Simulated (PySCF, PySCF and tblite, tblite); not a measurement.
# C13H4F3NS2Se: conformers and averaged spectra, part 4 of 4

PySCF and tblite. Atoms count from 0.

### 17 Shieldings, conformer 4: B97-D/6-31G*

Job settings and geometry (Å):

```
{"job": {"xc": "B97-D", "basis": "6-31G*", "kind": "nmr", "pop": false}, "charge": 0, "multiplicity": 1}
N      7.003128    -0.151995    -0.268476
C      5.957445     0.204799     0.033350
C      4.660277     0.621654     0.389206
C      3.474398    -0.039081    -0.024106
C      2.331601     0.548681     0.445605
C      0.975139     0.151344     0.227004
C      0.542762    -0.925908    -0.514411
C     -0.844496    -1.097667    -0.572309
C     -1.587040    -0.166276     0.119633
C     -3.010774    -0.113357     0.222052
C     -3.935540    -0.960303    -0.333046
C     -5.258888    -0.599372    -0.017668
F     -6.321372    -1.284723    -0.452451
C     -5.341349     0.511636     0.770117
F     -6.441284     1.095811     1.233374
S     -3.781153     1.149180     1.147934
Se    -0.477277     1.093336     0.959182
S      2.691058     1.952852     1.424278
C      4.378745     1.710492     1.174048
F      5.257036     2.539054     1.720811
H      3.491042    -0.914780    -0.645707
H      1.223297    -1.591490    -1.015871
H     -1.299264    -1.903527    -1.120854
H     -3.699225    -1.810597    -0.943469
```

The log of the run:

```text
coarse grid: 118216 points
cycle   1  E = -4049.9559066184  dE =  2.952e+00  |g| = 1.062e+00  |ddm| = 6.375e+00
cycle   2  E = -4048.7095621751  dE =  1.246e+00  |g| = 2.442e+00  |ddm| = 3.769e+00
cycle   3  E = -4050.0899528977  dE = -1.380e+00  |g| = 6.157e-01  |ddm| = 3.238e+00
cycle   4  E = -4050.1882004621  dE = -9.825e-02  |g| = 2.064e-01  |ddm| = 8.844e-01
cycle   5  E = -4050.1948783570  dE = -6.678e-03  |g| = 1.242e-01  |ddm| = 3.735e-01
cycle   6  E = -4050.1986254018  dE = -3.747e-03  |g| = 5.562e-02  |ddm| = 2.003e-01
cycle   7  E = -4050.1993867200  dE = -7.613e-04  |g| = 1.647e-02  |ddm| = 7.648e-02
cycle   8  E = -4050.1994553831  dE = -6.866e-05  |g| = 6.416e-03  |ddm| = 2.514e-02
cycle   9  E = -4050.1994662534  dE = -1.087e-05  |g| = 1.746e-03  |ddm| = 9.221e-03
cycle  10  E = -4050.1994668464  dE = -5.930e-07  |g| = 9.745e-04  |ddm| = 3.010e-03
final grid: 249568 points
cycle  11  E = -4050.1995978470  dE =  2.336e-06  |g| = 3.064e-03  |ddm| = 6.118e-03
cycle  12  E = -4050.1995698700  dE =  2.798e-05  |g| = 1.008e-02  |ddm| = 1.568e-02
cycle  13  E = -4050.1996005142  dE = -3.064e-05  |g| = 7.508e-04  |ddm| = 1.224e-02
cycle  14  E = -4050.1996006495  dE = -1.353e-07  |g| = 1.737e-04  |ddm| = 8.685e-04
cycle  15  E = -4050.1996006570  dE = -7.471e-09  |g| = 5.093e-05  |ddm| = 2.299e-04
cycle  16  E = -4050.1996006576  dE = -6.385e-10  |g| = 1.397e-05  |ddm| = 7.349e-05
converged SCF energy = -4050.1996006576

GIAO shielding tensors (ppm)
atom      isotropic    diamagn.    paramagn.     s11        s22        s33       span
  0 N       -2.567     342.729    -345.295   -149.292   -102.271    243.863    393.154
  1 C       94.993     254.019    -159.026     -1.509      2.070    284.417    285.926
  2 C      103.725     257.130    -153.405     62.481    100.595    148.100     85.619
  3 C       85.640     263.330    -177.691     31.442     73.313    152.164    120.722
  4 C       69.331     258.739    -189.408     12.989     69.993    125.010    112.021
  5 C       58.199     262.859    -204.660     11.070     47.679    115.849    104.779
  6 C       78.277     262.657    -184.380     23.074     63.492    148.266    125.193
  7 C       79.458     261.603    -182.145     25.400     65.255    147.718    122.318
  8 C       54.181     263.103    -208.922      7.348     41.888    113.307    105.959
  9 C       75.939     257.405    -181.466     16.779     68.523    142.514    125.736
 10 C       92.736     260.526    -167.789     43.464     76.216    158.529    115.065
 11 C       59.313     258.509    -199.196     29.947     60.244     87.749     57.802
 12 F      324.931     457.307    -132.376    236.283    316.739    421.769    185.486
 13 C       48.966     271.904    -222.938     23.613     47.128     76.156     52.543
 14 F      320.876     455.555    -134.679    265.623    271.372    425.635    160.012
 15 S      391.670    1061.186    -669.516    284.267    420.284    470.461    186.194
 16 Se    1350.572    3007.598   -1657.026   1075.562   1390.355   1585.799    510.237
 17 S      360.253    1060.289    -700.036    273.332    395.826    411.600    138.268
 18 C       29.113     265.005    -235.892    -18.988     38.777     67.550     86.538
 19 F      280.493     453.794    -173.301    198.523    242.155    400.802    202.280
 20 H       26.009      36.112     -10.102     21.575     26.781     29.672      8.097
 21 H       25.697      35.550      -9.853     21.207     26.989     28.894      7.687
 22 H       25.759      34.697      -8.938     21.188     27.065     29.022      7.833
 23 H       26.142      33.783      -7.641     21.993     27.090     29.342      7.349
```

Wall time 2.9 min (1 thread of Intel Xeon Platinum 8488C, shared host); peak memory 1.8 GiB.

In short: HOMO -4.85 eV, LUMO -2.81 eV; dipole 3.48 D.

### 18 Single-point energy, conformer 4: B3LYP/6-31G*

Changed since step 17:

```diff
@@ -1,2 +1,2 @@
-{"job": {"xc": "B97-D", "basis": "6-31G*", "kind": "nmr", "pop": false}, "charge": 0, "multiplicity": 1}
+{"job": {"xc": "B3LYP", "basis": "6-31G*", "kind": "sp"}, "charge": 0, "multiplicity": 1}
 N      7.003128    -0.151995    -0.268476
```

The log of the run:

```text
coarse grid: 118216 points
cycle   1  E = -4049.3903217146  dE =  3.500e+00  |g| = 1.005e+00  |ddm| = 6.276e+00
cycle   2  E = -4048.7585722817  dE =  6.317e-01  |g| = 1.932e+00  |ddm| = 2.936e+00
cycle   3  E = -4049.5706146692  dE = -8.120e-01  |g| = 3.402e-01  |ddm| = 2.279e+00
cycle   4  E = -4049.5952413681  dE = -2.463e-02  |g| = 1.470e-01  |ddm| = 4.707e-01
cycle   5  E = -4049.5994684492  dE = -4.227e-03  |g| = 5.157e-02  |ddm| = 1.950e-01
cycle   6  E = -4049.6001340728  dE = -6.656e-04  |g| = 2.075e-02  |ddm| = 8.065e-02
cycle   7  E = -4049.6002325271  dE = -9.845e-05  |g| = 4.533e-03  |ddm| = 2.495e-02
cycle   8  E = -4049.6002374318  dE = -4.905e-06  |g| = 1.926e-03  |ddm| = 6.882e-03
final grid: 249568 points
cycle   9  E = -4049.6002923657  dE =  3.624e-06  |g| = 4.216e-03  |ddm| = 6.663e-03
cycle  10  E = -4049.6002712727  dE =  2.109e-05  |g| = 9.860e-03  |ddm| = 1.478e-02
cycle  11  E = -4049.6002967983  dE = -2.553e-05  |g| = 8.781e-04  |ddm| = 1.074e-02
cycle  12  E = -4049.6002969966  dE = -1.983e-07  |g| = 1.180e-04  |ddm| = 9.940e-04
cycle  13  E = -4049.6002970004  dE = -3.825e-09  |g| = 2.468e-05  |ddm| = 1.627e-04
cycle  14  E = -4049.6002970005  dE = -1.392e-10  |g| = 9.294e-06  |ddm| = 3.537e-05
converged SCF energy = -4049.6002970005
```

It took 70 s on 1 thread of Intel Xeon Platinum 8488C, shared host; peak memory 1.8 GiB.

In short: HOMO -5.59 eV, LUMO -2.41 eV; dipole 3.21 D.

### 19 Averages: properties at B97-D/6-31G*

Job settings and geometry (Å):

```
{"job": {"study": "conf", "smiles": "N#Cc1cc(-c2ccc(-c3cc(F)c(F)s3)[se]2)sc1F", "search": {"seed": 7838, "n_embed": 90, "ff_keep": 18, "window": 3.0, "nmax": 6, "temps": [150, 200, 250, 298.15, 400], "t_ref": 298.15, "order": 0.001}, "level": {"nmr": {"xc": "B97-D", "basis": "6-31G*"}, "sp": {"xc": "B3LYP", "basis": "6-31G*"}, "change": "B97-D/6-31G*; energies B3LYP/6-31G*", "top": 4}, "kind": "conf"}, "charge": 0, "multiplicity": 1}
N      6.433039     0.083680     1.805683
C      5.594844     0.061059     1.025598
C      4.549202     0.033325     0.082590
C      3.170789     0.031214     0.417655
C      2.343090     0.002561    -0.670249
C      0.916348    -0.006958    -0.687226
C      0.104051    -0.035140    -1.795233
C     -1.271416    -0.038808    -1.533237
C     -1.620025    -0.013898    -0.204154
C     -2.939668    -0.011534     0.334622
C     -3.312299     0.011127     1.653020
C     -4.709001     0.005408     1.824896
F     -5.296420     0.024786     3.025205
C     -5.392142    -0.021371     0.643930
F     -6.709899    -0.033759     0.471103
S     -4.332529    -0.040658    -0.720434
Se    -0.096650     0.018171     0.898497
S      3.253305    -0.023468    -2.166376
C      4.729334     0.005316    -1.276736
F      5.888209    -0.001349    -1.920818
H      2.810545     0.050958     1.433237
H      0.505566    -0.052803    -2.794840
H     -2.014672    -0.059158    -2.312575
H     -2.615337     0.031061     2.473397
```

The log of the run:

```text
conformer  sym    E(xTB)   E(DFT)   G(298.15 K)  weight  dipole/D
    1     Cs      0.000    0.000    0.000   0.7589    4.136
    2     Cs      1.450    1.182    1.089   0.1208    4.559
    3     Cs      1.433    1.251    1.179   0.1037    3.109
    4     Cs      2.855    2.389    2.264   0.0166    3.210

mean shielding (ppm) by class
class atoms           150 K      200 K      250 K   298.15 K      400 K
  0 N  0             -3.033     -3.021     -3.006      -2.99     -2.959
  1 C  1              95.23     95.224     95.216     95.208     95.192
  2 C  2            104.198    104.183    104.163    104.143    104.107
  3 C  3              82.57     82.657      82.77     82.882     83.096
  4 C  4             69.051     69.057     69.064     69.072     69.089
  5 C  5             56.339     56.399     56.475     56.549     56.686
  6 C  6             77.932     77.936     77.943     77.951     77.969
  7 C  7             80.582     80.546     80.502     80.459     80.377
  8 C  8             53.157     53.187     53.225     53.262     53.331
  9 C  9             75.847      75.85     75.853     75.857     75.862
 10 C  10            89.377     89.494     89.635     89.771     90.019
 11 C  11            59.686     59.672     59.655     59.638     59.609
 12 F  12           325.209    325.202    325.195    325.187    325.172
 13 C  13             47.53     47.576     47.633     47.688     47.788
 14 F  14            320.05    320.075    320.106    320.137    320.193
 15 S  15           396.989    396.803    396.578    396.361    395.967
 16 Se 16          1353.046   1352.977   1352.885   1352.792   1352.612
 17 S  17           365.136     365.01    364.847    364.683    364.367
 18 C  18            27.699     27.744     27.802     27.859     27.966
 19 F  19           279.566    279.608    279.659    279.708    279.797
 20 H  20            26.201     26.196     26.189     26.182     26.169
 21 H  21            26.073     26.062     26.047     26.032     26.005
 22 H  22            26.069     26.059     26.046     26.034     26.011
 23 H  23            26.294      26.29     26.284     26.279     26.269
```

Against the first level, at 298 K (shieldings, ppm; largest changes first):

| atoms | PBE0/6-31G* | B97-D/6-31G* | change |
| --- | --- | --- | --- |
| Se16 | 1416 | 1353 | -63 |
| S15 | 414 | 396 | -17 |
| F14 | 335.5 | 320.1 | -15.4 |
| S17 | 379 | 365 | -15 |
| F12 | 338.7 | 325.2 | -13.5 |
| F19 | 292.7 | 279.7 | -13.0 |
| N0 | -15.1 | -3.0 | +12.1 |
| C18 | 25.6 | 27.9 | +2.2 |
| C7 | 78.8 | 80.5 | +1.6 |
| C3 | 81.3 | 82.9 | +1.6 |

Weights: from PBE0/6-31G* energies 1: 75 %, 2: 12 %, 3: 11 %, 4: 2 %; from B3LYP/6-31G* energies 1: 76 %, 2: 12 %, 3: 10 %, 4: 2 % (with a dispersion term where the level has one and the same thermal terms, so they don't follow from the SCF energies alone).

### 20 Outcome

What follows sums up all 4 parts.

| quantity | value |
| --- | --- |
| conformers | 4; the first in weight is no. 1 (Cs), 75 % at 298 K |
| root-mean-square dipole | 4.07 D |
| averaged 13C shifts (PBE0/6-31G*) | 170.8, 148.8, 144.6, 141.3, 136.3, 127.8, 121.6, 120.0, 117.5, 115.1, 108.1, 101.7 ppm and more |
| averaged 1H shifts (PBE0/6-31G*) | 6.78, 6.78, 6.66, 6.54 ppm |
| averaged 19F shifts (PBE0/6-31G*) | -100.1, -143.0, -146.2 ppm |

In words: At 298 K conformer 1 holds 75 % of the ensemble (96 % at 150 K, 63 % at 400 K). Among conformers over 5 %, H21 differs by 0.35 ppm, while the average moves by 0.08 ppm from 150 to 400 K. Spin-orbit coupling is left out, which matters at and beside the heavy atoms. Going from PBE0/6-31G* to B97-D/6-31G* moves Se16 most, by 63 ppm of raw shielding; the energies behind both averages, dispersion terms included where typed, rank the same conformer first.
